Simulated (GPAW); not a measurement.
Runs of GPAW 26.7.0 on WS. It takes space group Pm-3m (No. 221, cubic). The conventional cell has a = 3.008 Å, b = 3.008 Å, c = 3.008 Å, α = 90.00°, β = 90.00°, γ = 90.00°. Around W (site symmetry m-3m) lie 8 S at 2.60 Å. S (site symmetry m-3m) is surrounded by 8 W at 2.60 Å. The cell was built by a generator and needn't be a form met in nature.

```tsv
level	gap on the mesh (eV)	pressure (GPa)	relaxed volume (Å³/atom)
PBEsol	none	0.2	(a)
PBEsol+D3(BJ)+ATM	none	0.0	(b)
PBEsol+D3	none	0.0	12.95
PBEsol+D4	none	0.0	12.99
PBEsol+D3(BJ)	none	0.0	12.83
```

Alike in all rows: task relaxation of cell and atoms; potentials or basis PAW data sets generated in the run's folder for this functional, pw; no spin polarisation; cell relaxed; k mesh 9 × 9 × 9; cutoff (eV) 600; smearing fermi-dirac 0.05 eV.

Fill in the values left out.

(a) 13.18; (b) 12.90.

Caveats: the real-space grid changes only in steps as the cell moves; pairwise dispersion overbinds metals, which lowers pressure and volume (some runs).

A k mesh can miss the band edges, and the runs leave out spin-orbit coupling on W.

A gap of «none» marks a metal or a gap under the smearing width.

Runs at the PBE level aren't shown here.

Timing: 5 timed runs behind this (inputs of 2 atoms) took 47 to 61 s of wall time each (median 57 s), on one thread of Arm Neoverse V1. For example: PBEsol cell relaxation, 47 s; PBEsol+D3 cell relaxation, 57 s; PBEsol+D3(BJ) cell relaxation, 57 s; PBEsol+D4 cell relaxation, 61 s. The times give a sense of scale, and aren't a controlled comparison. The hosts were shared, so the times are rough.
